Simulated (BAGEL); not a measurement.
# SiH4O4 (orthosilicic acid): HF/6-31G(d) (density fitting with qzvpp-jkfit, spherical functions)

What is the vertical singlet–triplet gap of SiH4O4 (orthosilicic acid) at HF/6-31G* (density fitting with qzvpp-jkfit, spherical functions)? 

The calculation is run with BAGEL 1.2.2.

2 further runs of the same task are left out: 2 set aside as unsound or not needed.

## 1. The structure to begin with

SiH4O4: 9 atoms, total charge 0, spin state singlet. As SMILES, `O[Si](O)(O)O`. The coordinates come from a GFN2-xTB relaxation. This is one conformer, not always the lowest.

Bond lengths: O1–Si2 1.625 Å, Si2–O3 1.625 Å, Si2–O4 1.625 Å, Si2–O5 1.625 Å, O1–H6 0.952 Å, O3–H7 0.952 Å, O4–H8 0.953 Å, O5–H9 0.953 Å. Angles: O1–Si2–O3 106.6°, O1–Si2–O4 115.4°, O1–Si2–O5 106.6°, O3–Si2–O4 106.5°, O3–Si2–O5 115.4°, O4–Si2–O5 106.7°, Si2–O1–H6 118.4°, Si2–O3–H7 118.4°, Si2–O4–H8 118.3°, Si2–O5–H9 118.4°.

## 2. A single-point energy at HF/6-31G(d) (density fitting with qzvpp-jkfit, spherical functions)

Contents of hf.json:

```json
{ "bagel" : [

{
  "title" : "molecule",
  "basis" : "6-31gs.json",
  "df_basis" : "qzvpp-jkfit",
  "angstrom" : true,
  "geometry" : [
    { "atom" : "O", "xyz" : [   -0.960680,    0.770670,   -1.060770 ] },
    { "atom" : "Si", "xyz" : [   -0.000310,    0.000160,   -0.000690 ] },
    { "atom" : "O", "xyz" : [    1.525760,    0.426230,   -0.361450 ] },
    { "atom" : "O", "xyz" : [   -0.054170,   -1.622850,   -0.062300 ] },
    { "atom" : "O", "xyz" : [   -0.510160,    0.427770,    1.481370 ] },
    { "atom" : "H", "xyz" : [   -0.703210,    0.783950,   -1.977580 ] },
    { "atom" : "H", "xyz" : [    2.239320,   -0.064240,    0.035270 ] },
    { "atom" : "H", "xyz" : [   -0.814090,   -2.064170,    0.305170 ] },
    { "atom" : "H", "xyz" : [   -0.722460,    1.342490,    1.640990 ] }
  ]
},
{ "title" : "hf" },
{ "title" : "print", "file" : "orbitals.molden", "orbitals" : true }

]}
```

The basis set 6-31G* is read from a file made from the Basis Set Exchange's data (not shown).

Command:

```bash
$ BAGEL_NUM_THREADS=1 BAGEL hf.json > hf.out
```

The log of the run:

```text
* using 1 threads per process

  ===============================================================
  ===============================================================

  *** Geometry ***

  { "atom" : "O", "xyz" : [     -1.815422,      1.456355,     -2.004565 ] },
  { "atom" : "Si", "xyz" : [     -0.000586,      0.000302,     -0.001304 ] },
  { "atom" : "O", "xyz" : [      2.883269,      0.805458,     -0.683042 ] },
  { "atom" : "O", "xyz" : [     -0.102366,     -3.066742,     -0.117730 ] },
  { "atom" : "O", "xyz" : [     -0.964063,      0.808368,      2.799384 ] },
  { "atom" : "H", "xyz" : [     -1.328874,      1.481451,     -3.737085 ] },
  { "atom" : "H", "xyz" : [      4.231702,     -0.121396,      0.066651 ] },
  { "atom" : "H", "xyz" : [     -1.538407,     -3.900716,      0.576688 ] },
  { "atom" : "H", "xyz" : [     -1.365252,      2.536938,      3.101022 ] },

  Number of auxiliary basis functions:      508

  Since a DF basis is specified, we compute 2- and 3-index integrals:
    o Being stored without compression. Storage requirement is 0.027 GB

  Number of basis functions:       82
  Number of electrons      :       50

    * METHOD: MOLECULE                             0.58

  *** RHF ***

  === Nuclear Repulsion ===
   270.7826518771

      * DIIS with orbital gradients will be used.

  === RHF iteration (6-31gs.json) ===
      0       -590.46925943          0.02899733           0.12
      1       -590.75544646          0.01651365           0.13
      2       -590.88445142          0.00114357           0.12
      3       -590.88529809          0.00014318           0.13
      4       -590.88531507          0.00003015           0.18
      5       -590.88531620          0.00000660           0.14
      6       -590.88531626          0.00000208           0.13
      7       -590.88531626          0.00000076           0.13
      8       -590.88531626          0.00000022           0.13
      9       -590.88531626          0.00000005           0.13
     10       -590.88531626          0.00000001           0.13
     11       -590.88531626          0.00000000           0.16
    * SCF iteration converged.

    * Permanent dipole moment:
           (    0.002991,     0.003394,    -0.005577) a.u.

    * METHOD: HF                                   1.97

    * METHOD: PRINT                                0.02

  ===============================================================
```

It took 3.3 s on 1 thread of Intel Xeon at 2.50GHz (Skylake/Cascade Lake), shared host.

## 3. The triplet

Contents of input.json:

```json
{ "bagel": [

{
  "title": "molecule",
  "basis": "6-31gs.json",
  "df_basis": "qzvpp-jkfit",
  "angstrom": "true",
  "geometry": [
    { "atom": "O", "xyz": [      -0.960680,       0.770670,      -1.060770 ] },
    { "atom": "Si", "xyz": [      -0.000310,       0.000160,      -0.000690 ] },
    { "atom": "O", "xyz": [       1.525760,       0.426230,      -0.361450 ] },
    { "atom": "O", "xyz": [      -0.054170,      -1.622850,      -0.062300 ] },
    { "atom": "O", "xyz": [      -0.510160,       0.427770,       1.481370 ] },
    { "atom": "H", "xyz": [      -0.703210,       0.783950,      -1.977580 ] },
    { "atom": "H", "xyz": [       2.239320,      -0.064240,       0.035270 ] },
    { "atom": "H", "xyz": [      -0.814090,      -2.064170,       0.305170 ] },
    { "atom": "H", "xyz": [      -0.722460,       1.342490,       1.640990 ] }
  ]
},

{
  "title": "uhf",
  "nopen": 2
},

{
  "title": "print",
  "file": "orbitals.molden",
  "orbitals": "true"
}

]}
```

The basis set 6-31G* is read from a file made from the Basis Set Exchange's data (not shown).

Command:

```bash
$ BAGEL_NUM_THREADS=1 BAGEL input.json > input.out
```

The log of the run:

```text
* using 1 threads per process

  ===============================================================
  ===============================================================

  *** Geometry ***

  { "atom" : "O", "xyz" : [     -1.815422,      1.456355,     -2.004565 ] },
  { "atom" : "Si", "xyz" : [     -0.000586,      0.000302,     -0.001304 ] },
  { "atom" : "O", "xyz" : [      2.883269,      0.805458,     -0.683042 ] },
  { "atom" : "O", "xyz" : [     -0.102366,     -3.066742,     -0.117730 ] },
  { "atom" : "O", "xyz" : [     -0.964063,      0.808368,      2.799384 ] },
  { "atom" : "H", "xyz" : [     -1.328874,      1.481451,     -3.737085 ] },
  { "atom" : "H", "xyz" : [      4.231702,     -0.121396,      0.066651 ] },
  { "atom" : "H", "xyz" : [     -1.538407,     -3.900716,      0.576688 ] },
  { "atom" : "H", "xyz" : [     -1.365252,      2.536938,      3.101022 ] },

  Number of auxiliary basis functions:      508

  Since a DF basis is specified, we compute 2- and 3-index integrals:
    o Being stored without compression. Storage requirement is 0.027 GB

  Number of basis functions:       82
  Number of electrons      :       50

    * METHOD: MOLECULE                             0.68

  *** Open-shell HF ***

  === Nuclear Repulsion ===
   270.7826518771

      * DIIS with orbital gradients will be used.

  === UHF iteration (6-31gs.json) ===
      0       -590.13803663          0.05027366           0.34
      1       -590.38914317          0.03031943           0.35
      2       -590.47003956          0.01856149           0.37
      3       -590.51543018          0.00158881           0.53
      4       -590.51908151          0.00105248           0.37
      5       -590.52126682          0.00061195           0.35
      6       -590.52233003          0.00024575           0.36
      7       -590.52246697          0.00016723           0.34
      8       -590.52253280          0.00011817           0.32
      9       -590.52256318          0.00013618           0.30
     10       -590.52256398          0.00013671           0.32
     11       -590.52256101          0.00013021           0.30
     12       -590.52255618          0.00008971           0.27
     13       -590.52257103          0.00004469           0.31
     14       -590.52257855          0.00002406           0.31
     15       -590.52258013          0.00001302           0.33
     16       -590.52258058          0.00000670           0.37
     17       -590.52258066          0.00000445           0.32
     18       -590.52258070          0.00000444           0.33
     19       -590.52258072          0.00000513           0.33
     20       -590.52258071          0.00000490           0.36
     21       -590.52258068          0.00000372           0.30
     22       -590.52258068          0.00000395           0.41
     23       -590.52258068          0.00000386           0.37
     24       -590.52258068          0.00000284           0.35
     25       -590.52258068          0.00000135           0.31
     26       -590.52258068          0.00000087           0.31
     27       -590.52258068          0.00000088           0.33
     28       -590.52258068          0.00000064           0.35
     29       -590.52258068          0.00000052           0.36
     30       -590.52258068          0.00000040           0.34
     31       -590.52258068          0.00000018           0.37
     32       -590.52258068          0.00000006           0.29
     33       -590.52258068          0.00000003           0.37
     34       -590.52258068          0.00000001           0.36
     35       -590.52258068          0.00000001           0.34
    * SCF iteration converged.

    * S^2 (UHF) is 2.0511

    * Permanent dipole moment:
           (    0.220851,     0.192804,     0.248033) a.u.

    * METHOD: UHF                                 12.68

    * METHOD: PRINT                                0.02

  ===============================================================
```

Run time: 14 s. Hardware: 1 thread of Intel Xeon at 2.50GHz (Skylake/Cascade Lake), shared host.

## 4. Summary of results

At HF/6-31G* (density fitting with qzvpp-jkfit, spherical functions):

| quantity | value |
| --- | --- |
| singlet: total energy | -590.88532 Eh |
| singlet: dipole moment | 0.02 D |
| singlet: HOMO energy | -13.48 eV |
| singlet: LUMO energy | 4.85 eV |
| singlet: HOMO–LUMO gap | 18.33 eV |
| triplet: total energy | -590.52258 Eh |
| triplet: dipole moment | 0.98 D |
| triplet: ⟨S²⟩ | 2.051 |
| vertical energy of the triplet above the singlet | 9.871 eV |

At this shape the triplet lies 9.87 eV (228 kcal/mol) above the singlet.
